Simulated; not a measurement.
# Bi: from a guess to a relaxed structure

Where does this trial cell of Bi go when cell and atoms are let free?

Method: DFT PBE, scalar-relativistic, plane waves, PAW.

1 further run of the same task is left out (it didn't finish).

**1. The starting structure**

It takes space group Im-3m (No. 229, cubic). The conventional cell has a = 6.144 Å, b = 6.144 Å, c = 6.144 Å, α = 90.00°, β = 90.00°, γ = 90.00°. Around Bi (site symmetry 4/mmm) lie 4 Bi at 3.07 Å.

Structure file:

```
CELL_PARAMETERS angstrom
-3.07194 3.07194 3.07194
3.07194 -3.07194 3.07194
3.07194 3.07194 -3.07194
ATOMIC_POSITIONS crystal
Bi 0.00000 0.50000 0.50000
Bi 0.50000 0.00000 0.50000
Bi 0.50000 0.50000 0.00000
```

The cell is invented: random cell by space group and Wyckoff sites (Im-3m, No. 229). The dimensions are guesses.

**2. The guess as it stands, on a coarse mesh**

input.yaml

```yaml
crystal:
  lattice:
    - [-3.07194306, 3.07194306, 3.07194306]
    - [3.07194306, -3.07194306, 3.07194306]
    - [3.07194306, 3.07194306, -3.07194306]
  atoms:
    - { symbol: Bi, position: [0.0, 0.5, 0.5] }
    - { symbol: Bi, position: [0.5, 0.0, 0.5] }
    - { symbol: Bi, position: [0.5, 0.5, 0.0] }
basis:
  ecutwfc: 420
kpoints:
  mp_grid: { grid: [4, 4, 4] }
hamiltonian:
  xc: pbe
scf:
  occupations: { method: gaussian, width: 0.1 }
  lower_state_search: "off"
output:
  forces: true
  stress: true
  eigenvalues: true
```

Run with:

```bash
$ dft run input.yaml --threads 1 --pin off --max-ram 2560MiB --backend cpu --events-out ev --progress --plain --runs-dir out
```

What it wrote, cut to the lines that bear on the results:

```text
Warning: RAYON_NUM_THREADS=1 ignored (pool sized by the plan → 1); use --threads N
[...]
Pseudopotentials: kind: paw
Pseudopotential: Bi, paw, valence charge 15, recommended cutoff 420 eV (normal), Bi.paw
Functional definition: PBE
[...]
Crystal: 3 atoms, lattice volume = 115.958 Å³
Basis set: ecut = 420 eV, 2243 PW (Γ), exchange–correlation on 72×72×72 points (8 copies of the dense FFT grid, shifted against one another)
Bands: 27, of which v1, the nominal top of the filled ones, is band 23 counted from 1 (22 counted from 0)
Symmetry: 48 space group operations
Space group: Im-3m (ITA 229), of the structure as read, at distance tolerance 4.9e-5 Å
k-points: 8 of 64
[...]
SCF iter   1: F=—  HF=-37187.770631 eV  |F-HF|=—  |Δ(HF+E_count)|=         —  Δρ=2.34e-3  dr2=1.09e-2  ethr=1.77e-3  ⟨swp⟩=5.6  Hψ=930  notcnv=0
[...]
SCF iter   6: F=-37187.769719 eV  HF=-37187.769719 eV  |F-HF|=6.72e-9  |Δ(HF+E_count)|=   9.27e-7  Δρ=3.89e-6  dr2=2.51e-8  ethr=2.22e-10  ⟨swp⟩=8.1  Hψ=1063  notcnv=0
[...]
SCF converged after 6 iterations
Free energy (F): -37187.769719 eV
[...]
E sigma→0 (E₀):  -37187.758565 eV
Entropy (-TS):   -0.022307 eV (-7.436 meV/atom)
Fermi energy:    8.480179 eV
[...]
--- Forces (eV/Å), atoms counted from 1 ---
  atom   1  Bi     0.00000000    -0.00000000     0.00000000
  atom   2  Bi     0.00000000    -0.00000000     0.00000000
  atom   3  Bi     0.00000000    -0.00000000    -0.00000000
[...]
--- Stress (GPa, compression-positive) ---
        2.211520       0.000000       0.000000
       -0.000000       2.211520       0.000000
       -0.000000       0.000000       2.211520
  P = ⅓ Tr σ = 2.2115 GPa (22.115 kbar)
--- Band table (eV; the first three rows and the last of 8) ---
  k-point 0: bands = ["-14.7816", "-14.7816", "-14.5663", "-14.5663", "-14.5663", "-14.5278", "-14.3886", "-14.3886", "-14.3886", "-14.3281", "-14.3281", "-14.3281", "-14.2635", "-14.2635", "-14.1433", "-4.6416", "-0.5010", "-0.5010", "4.9560", "4.9560", "4.9560", "8.1200", "8.1200", [...]
[...]
```

Wall time 3.4 s (1 thread of Arm Neoverse N1, shared host); peak memory 0.32 GiB.

From the probe: pressure 2.2 GPa, largest force 0.00 eV/Å, gap on this mesh none (metal). A cheap, loose relaxation comes first.

**3. A loose first relaxation**

input.yaml, as its differences from that of step 2:

```diff
@@ -22 +22,6 @@
   eigenvalues: true
+relax:
+  adjacent_minimum: "off"
+  f_tol: 0.04
+  max_steps: 70
+  cell: { stress_tol: 0.4 }
```

Run with:

```bash
$ dft run input.yaml --threads 1 --pin off --max-ram 2560MiB --backend cpu --events-out ev --progress --plain --runs-dir out
```

What it wrote:

```text
Warning: RAYON_NUM_THREADS=1 ignored (pool sized by the plan → 1); use --threads N
Engine: dft, aarch64-unknown-linux-gnu
Pseudopotentials: kind: paw
Pseudopotential: Bi, paw, valence charge 15, recommended cutoff 420 eV (normal), Bi.paw
Functional definition: PBE
  parameter kappa = 0.804
  parameter beta = 0.06672455060314922
  exchange = pbe_x(kappa = kappa, mu = beta*pi^2/3)
  correlation = pbe_c(beta = beta)
Crystal: 3 atoms, lattice volume = 115.958 Å³
Basis set: ecut = 420 eV, 2243 PW (Γ), exchange–correlation on 72×72×72 points (8 copies of the dense FFT grid, shifted against one another)
Bands: 27, of which v1, the nominal top of the filled ones, is band 23 counted from 1 (22 counted from 0)
Symmetry: 48 space group operations
Space group: Im-3m (ITA 229), of the structure as read, at distance tolerance 4.9e-5 Å
k-points: 8 of 64
Non-local potential: Bi, projectors of the file, l = 0: 2, l = 1: 2, l = 2: 2, l = 3: 2
PAW form: soft (Blöchl's): semilocal exchange-correlation on the pseudo side does not see the compensation charge
PAW one-centre angular grid: Bi, 590 points (default); XC on 64 Gauss nodes
Initial density: superposition of atomic densities (neutral atoms: chi_scale 0, normalization atom), corrected by the library's trained network
Initial wavefunctions: pseudopotential atomic-orbital guess
Functional: x = pbe(κ = 0.804, μ = 0.2195149727645171), c = pbe(β = 0.06672455060314922)
SCF iter   1: F=—  HF=-37187.770631 eV  |F-HF|=—  |Δ(HF+E_count)|=         —  Δρ=2.34e-3  dr2=1.09e-2  ethr=1.77e-3  ⟨swp⟩=5.6  Hψ=930  notcnv=0
preconditioner: auto → LDOS  [insulator: Δε(μ)=0.120 eV  Ē_g=19.485 eV  σ=0.100 eV  W_gap=0.50  n_scr=18 (ndim 8)  ℏωp=23.1 eV  f_vac=0.024  D(μ)=4.82/eV (n_scr^D=42)  ε∞_Penn≈2.4  β→1.0]
SCF iter   2: F=—  HF=-37187.769614 eV  |F-HF|=—  |Δ(HF+E_count)|=   1.02e-3  Δρ=9.85e-4  dr2=7.98e-4  ethr=2.42e-5  ⟨swp⟩=2.8  Hψ=457  notcnv=0
SCF iter   3: F=—  HF=-37187.769754 eV  |F-HF|=—  |Δ(HF+E_count)|=   1.40e-4  Δρ=1.79e-4  dr2=8.30e-5  ethr=1.77e-6  ⟨swp⟩=2.2  Hψ=362  notcnv=0
SCF iter   4: F=—  HF=-37187.769723 eV  |F-HF|=—  |Δ(HF+E_count)|=   3.09e-5  Δρ=1.13e-4  dr2=1.26e-5  ethr=1.84e-7  ⟨swp⟩=2.0  Hψ=392  notcnv=0
SCF iter   5: F=—  HF=-37187.769718 eV  |F-HF|=—  |Δ(HF+E_count)|=   4.64e-6  Δρ=2.02e-5  dr2=3.87e-7  ethr=2.81e-8  ⟨swp⟩=2.0  Hψ=389  notcnv=0
SCF iter   6: F=-37187.769719 eV  HF=-37187.769719 eV  |F-HF|=6.72e-9  |Δ(HF+E_count)|=   9.27e-7  Δρ=3.89e-6  dr2=2.51e-8  ethr=2.22e-10  ⟨swp⟩=8.1  Hψ=1063  notcnv=0
SCF 1 converged in 6 iterations: F = -37187.769719 eV  dr2 = 2.51e-8
relax step   1: F+E_penalty+E_count = -37187.76971905 eV  Δ(F+E_penalty+E_count) = +0.000e0 eV  max|allowed force component| = 5.657e-29 eV/Å  Δτ_max = 0.0000 Å  P = +2.212 GPa  Ω = 115.958 Å³  (6 SCF iters, dr2 threshold 1.00e-7 eV, accepted)
Crystal: 3 atoms, lattice volume = 125.769 Å³
Basis set: ecut = 420 eV, 2491 PW (Γ), exchange–correlation on 72×72×72 points (8 copies of the dense FFT grid, shifted against one another)
Initial density: handed on by an earlier stage of this run
Initial wavefunctions: those handed on with the density
iter 1 solved again at ethr=1.57e-6 eV; its pass at ethr=3.10e-3 eV (dr2=7.05e-4 eV) is discarded
SCF iter   1: F=—  HF=-37187.806929 eV  |F-HF|=—  |Δ(HF+E_count)|=         —  Δρ=7.38e-4  dr2=6.58e-4  ethr=1.57e-6  ⟨swp⟩=2.9  Hψ=1419  notcnv=0
preconditioner: auto → LDOS  [insulator: Δε(μ)=0.131 eV  Ē_g=7.582 eV  σ=0.100 eV  W_gap=0.54  n_scr=18 (ndim 8)  ℏωp=12.8 eV  f_vac=0.030  D(μ)=4.51/eV (n_scr^D=42)  ε∞_Penn≈3.9  β→1.0]
SCF iter   2: F=—  HF=-37187.806966 eV  |F-HF|=—  |Δ(HF+E_count)|=   3.77e-5  Δρ=2.62e-4  dr2=1.17e-4  ethr=1.46e-6  ⟨swp⟩=2.6  Hψ=395  notcnv=0
SCF iter   3: F=—  HF=-37187.806991 eV  |F-HF|=—  |Δ(HF+E_count)|=   2.50e-5  Δρ=1.54e-4  dr2=2.40e-5  ethr=2.61e-7  ⟨swp⟩=2.0  Hψ=397  notcnv=0
SCF iter   4: F=—  HF=-37187.806991 eV  |F-HF|=—  |Δ(HF+E_count)|=   8.47e-7  Δρ=3.01e-5  dr2=1.73e-6  ethr=5.32e-8  ⟨swp⟩=2.0  Hψ=388  notcnv=0
SCF iter   5: F=-37187.806990 eV  HF=-37187.806990 eV  |F-HF|=1.75e-8  |Δ(HF+E_count)|=   3.17e-7  Δρ=5.10e-6  dr2=3.09e-8  ethr=6.67e-10  ⟨swp⟩=7.0  Hψ=1045  notcnv=0
SCF 2 converged in 5 iterations: F = -37187.806990 eV  dr2 = 3.09e-8
relax step   2: F+E_penalty+E_count = -37187.80699032 eV  Δ(F+E_penalty+E_count) = -3.727e-2 eV  max|allowed force component| = 6.171e-29 eV/Å  Δτ_max = 0.0000 Å  P = -0.727 GPa  Ω = 125.769 Å³  energy of the carried Pulay correction = -1.606e-3 eV  (5 SCF iters, dr2 threshold 3.00e-7 eV, accepted)
Crystal: 3 atoms, lattice volume = 123.189 Å³
Basis set: ecut = 420 eV, 2347 PW (Γ), exchange–correlation on 72×72×72 points (8 copies of the dense FFT grid, shifted against one another)
iter 1 solved again at ethr=1.21e-7 eV; its pass at ethr=3.10e-3 eV (dr2=5.44e-5 eV) is discarded
SCF iter   1: F=—  HF=-37187.813965 eV  |F-HF|=—  |Δ(HF+E_count)|=         —  Δρ=1.69e-4  dr2=3.41e-5  ethr=1.21e-7  ⟨swp⟩=3.0  Hψ=1388  notcnv=0
preconditioner: auto → LDOS  [insulator: Δε(μ)=0.144 eV  Ē_g=7.670 eV  σ=0.100 eV  W_gap=0.59  n_scr=18 (ndim 8)  ℏωp=13.0 eV  f_vac=0.027  D(μ)=4.46/eV (n_scr^D=42)  ε∞_Penn≈3.9  β→1.0]
SCF iter   2: F=—  HF=-37187.813964 eV  |F-HF|=—  |Δ(HF+E_count)|=   6.88e-7  Δρ=5.82e-5  dr2=5.22e-6  ethr=7.57e-8  ⟨swp⟩=2.1  Hψ=395  notcnv=0
SCF iter   3: F=—  HF=-37187.813965 eV  |F-HF|=—  |Δ(HF+E_count)|=   9.09e-7  Δρ=3.34e-5  dr2=1.05e-6  ethr=1.16e-8  ⟨swp⟩=2.0  Hψ=397  notcnv=0
SCF iter   4: F=-37187.813965 eV  HF=-37187.813965 eV  |F-HF|=4.27e-8  |Δ(HF+E_count)|=   1.27e-7  Δρ=7.03e-6  dr2=9.22e-8  ethr=6.67e-10  ⟨swp⟩=7.1  Hψ=1057  notcnv=0
SCF 3 converged in 4 iterations: F = -37187.813965 eV  dr2 = 9.22e-8
relax step   3: F+E_penalty+E_count = -37187.81396473 eV  Δ(F+E_penalty+E_count) = -6.974e-3 eV  max|allowed force component| = 6.193e-29 eV/Å  Δτ_max = 0.0000 Å  P = -0.075 GPa  Ω = 123.189 Å³  energy of the carried Pulay correction = -1.197e-3 eV  (4 SCF iters, dr2 threshold 3.00e-7 eV, accepted)
Basis set: ecut = 420 eV, 2347 PW (Γ), exchange–correlation on 80×80×80 points (8 copies of the dense FFT grid, shifted against one another)
Initial wavefunctions: pseudopotential atomic-orbital guess (no wavefunctions were taken with the density)
iter 1 solved again at ethr=6.27e-8 eV; its pass at ethr=3.10e-3 eV (dr2=2.82e-5 eV) is discarded
SCF iter   1: F=—  HF=-37187.811719 eV  |F-HF|=—  |Δ(HF+E_count)|=         —  Δρ=3.44e-4  dr2=5.25e-6  ethr=6.27e-8  ⟨swp⟩=3.9  Hψ=1602  notcnv=0
preconditioner: auto → LDOS  [insulator: Δε(μ)=0.144 eV  Ē_g=7.671 eV  σ=0.100 eV  W_gap=0.60  n_scr=18 (ndim 8)  ℏωp=13.0 eV  f_vac=0.027  D(μ)=4.47/eV (n_scr^D=42)  ε∞_Penn≈3.9  β→1.0]
SCF iter   2: F=—  HF=-37187.815079 eV  |F-HF|=—  |Δ(HF+E_count)|=   3.36e-3  Δρ=1.46e-5  dr2=4.97e-7  ethr=1.17e-8  ⟨swp⟩=2.2  Hψ=284  notcnv=0
SCF iter   3: F=—  HF=-37187.815031 eV  |F-HF|=—  |Δ(HF+E_count)|=   4.77e-5  Δρ=5.74e-6  dr2=7.99e-8  ethr=1.10e-9  ⟨swp⟩=2.6  Hψ=394  notcnv=0
SCF iter   4: F=—  HF=-37187.815031 eV  |F-HF|=—  |Δ(HF+E_count)|=   1.75e-7  Δρ=3.63e-6  dr2=1.70e-8  ethr=1.78e-10  ⟨swp⟩=2.0  Hψ=397  notcnv=0
SCF iter   5: F=-37187.815031 eV  HF=-37187.815031 eV  |F-HF|=5.09e-11  |Δ(HF+E_count)|=  4.51e-10  Δρ=7.24e-7  dr2=1.22e-9  ethr=4.27e-12  ⟨swp⟩=4.2  Hψ=1078  notcnv=0
SCF 4 converged in 5 iterations: F = -37187.815031 eV  dr2 = 1.22e-9
relax step   4: F+E_penalty+E_count = -37187.81503126 eV  Δ(F+E_penalty+E_count) = -1.067e-3 eV  max|allowed force component| = 5.188e-29 eV/Å  Δτ_max = 0.0000 Å  P = -0.081 GPa  Ω = 123.189 Å³  stress off target by 8.11e-2 GPa  SCF on the basis re-selected at this cell (its energy is not comparable with the rows above)  (5 SCF iters)
basis re-selected at this cell: Δ(F+E_penalty+E_count) = -1.067e-3 eV, ΔP = -0.006 GPa vs the last step (what re-selecting the basis moved, of the pressure what is left beyond the Pulay correction that the steps carried, after the strain that the cell walked since its last selection, with what the two solves' SCF thresholds leave and, on support functions, any second-order correction that the steps lacked; it is no measure of the basis error at this ecutwfc). The dense FFT grid was sized anew with the basis: this SCF ran on 40×40×40 points, the steps before it on 36×36×36, so part of this shift can come from that change (see relax.cell in the input reference). This SCF's stress stands 8.11e-2 GPa from its target on what of the cell is left free (relax.cell.stress_tol is 4.00e-1 GPa) and its largest allowed force component is 5.19e-29 eV/Å (relax.f_tol is 4.00e-2 eV/Å): within both
SCF converged after 5 iterations
Free energy (F): -37187.815031 eV
Harris-Foulkes:  -37187.815031 eV  (|F-HF|=5.09e-11)
Internal energy: -37187.792676 eV  (E = F + TS)
E sigma→0 (E₀):  -37187.803854 eV
Entropy (-TS):   -0.022355 eV (-7.452 meV/atom)
Fermi energy:    7.701330 eV
--- Per-component energies (eV) ---
  E_band       = -421.241692
  E_kinetic    = 904.619867
  E_local      = -5197.537971  (includes V_loc(G=0)·N_el)
  E_nonlocal   = 1679.018069
  E_hartree    = 1740.369121
  E_xc         = -451.235909
  E_vxc        = -429.276520  (∫ρ·V_xc dr)
  E_paw        = -31989.917169  (= ΣΔE_a)
  E_vpaw       = -858.804467  (= ΣTr[D̂ρ^β])
  E_aug_tail   = -0.001315  (compensation charges beyond the density's cutoff)
  E_ewald      = -3873.107369
  E_smearing   = -0.022355  (= −TS)
  E_closure    = -0.000000  (closes the sum)
  Σ components = -37187.815031   (vs F -37187.815031, Δ=0.00e0)
--- Forces (eV/Å), atoms counted from 1 ---
  atom   1  Bi     0.00000000    -0.00000000     0.00000000
  atom   2  Bi     0.00000000     0.00000000    -0.00000000
  atom   3  Bi     0.00000000     0.00000000     0.00000000
  max |Σ_I F_I| component: 1.81e-28 eV/Å
--- Stress (GPa, compression-positive) ---
       -0.081140      -0.000000       0.000000
        0.000000      -0.081140       0.000000
        0.000000       0.000000      -0.081140
  P = ⅓ Tr σ = -0.0811 GPa (-0.811 kbar)
--- Band table (eV; the first three rows and the last of 8) ---
  k-point 0: bands = ["-15.4553", "-15.4553", "-15.2760", "-15.2760", "-15.2760", "-15.2479", "-15.1333", "-15.1333", "-15.1333", "-15.0819", "-15.0819", "-15.0819", "-15.0283", "-15.0283", "-14.9230", "-5.0821", "-1.3753", "-1.3753", "4.3896", "4.3896", "4.3896", "7.3981", "7.3981", "7.3981", "11.1890", "11.3669", "11.3669"]
  k-point 1: bands = ["-15.4376", "-15.3854", "-15.2618", "-15.2601", "-15.2472", "-15.2245", "-15.1385", "-15.1384", "-15.1376", "-15.1070", "-15.0921", "-15.0914", "-15.0653", "-15.0545", "-14.9750", "-4.7390", "-2.1758", "-1.5950", "4.2175", "5.3629", "5.4290", "6.5000", "7.0874", "7.8672", "10.7472", "11.0789", "12.2703"]
  k-point 2: bands = ["-15.4205", "-15.2440", "-15.2397", "-15.2365", "-15.1950", "-15.1859", "-15.1568", "-15.1551", "-15.1492", "-15.1479", "-15.1463", "-15.1417", "-15.1017", "-15.0997", "-15.0008", "-4.0568", "-3.2261", "-1.7845", "4.0621", "5.6750", "6.8416", "7.0947", "7.6185", "7.9581", "8.4133", "9.4617", "13.3223"]
  k-point 7: bands = ["-15.5172", "-15.3130", "-15.3130", "-15.2662", "-15.2662", "-15.2662", "-15.1462", "-15.1462", "-15.1462", "-15.0762", "-15.0762", "-15.0762", "-15.0599", "-14.9722", "-14.9722", "-3.6702", "-3.6702", "-0.5592", "3.2924", "3.2924", "3.2924", "8.4128", "8.4128", "8.4128", "11.7290", "13.6449", "13.6449"]
--- Relaxed structure (3 steps of the walk, 3 accepted, 1 SCFs on fresh bases) ---
  F+E_penalty+E_count = -37187.81503126 eV   max|allowed force component| = 5.188e-29 eV/Å   (the final SCF, on the basis selected at the relaxed cell)
  cell:  # Å, volume = 123.1891 Å³
    - [-3.134517810951396, 3.134517810951396, 3.134517810951396]
    - [3.134517810951396, -3.134517810951396, 3.134517810951396]
    - [3.134517810951396, 3.134517810951396, -3.134517810951396]
  atoms:
    - { symbol: Bi, position: [-4.83830272396292e-34, 0.5, 0.5] }
    - { symbol: Bi, position: [0.5, -1.548257067855468e-34, 0.5] }
    - { symbol: Bi, position: [0.5, 0.5, 5.15984261023419e-35] }
```

Run time: 14 s. Hardware: 1 thread of Arm Neoverse N1, shared host; peak memory 0.35 GiB.

Step by step:

| step | energy from step 1 (eV/cell) | largest force component (eV/Å) | pressure (GPa) | volume (Å³) |
| --- | --- | --- | --- | --- |
| 1 | 0.0000 | 0.0000 | 2.21 | 115.96 |
| 2 | -0.0373 | 0.0000 | -0.73 | 125.77 |
| 3 | -0.0442 | 0.0000 | -0.08 | 123.19 |
| 4 | -0.0453 | 0.0000 | -0.08 | 123.19 |

Step 1 is the start. Step 4 repeats the geometry before it on a plane-wave basis chosen anew for that cell, so its energy need not be comparable with the rows above.

Lengths and angles in the start's conventional setting:

|  | before | after | change |
| --- | --- | --- | --- |
| a (Å) | 6.144 | 6.269 | +2.0 % |
| b (Å) | 6.144 | 6.269 | +2.0 % |
| c (Å) | 6.144 | 6.269 | +2.0 % |
| volume (Å³/atom) | 38.65 | 41.06 | +6.2 % |
| shortest distance (Å) | 3.072 | 3.135 | +2.0 % |
| space group (0.01 Å) | Im-3m | Im-3m | same |

The run keeps the 48 symmetry operations of the start, so it could not have lowered the symmetry.

[end of part 1 of 2]
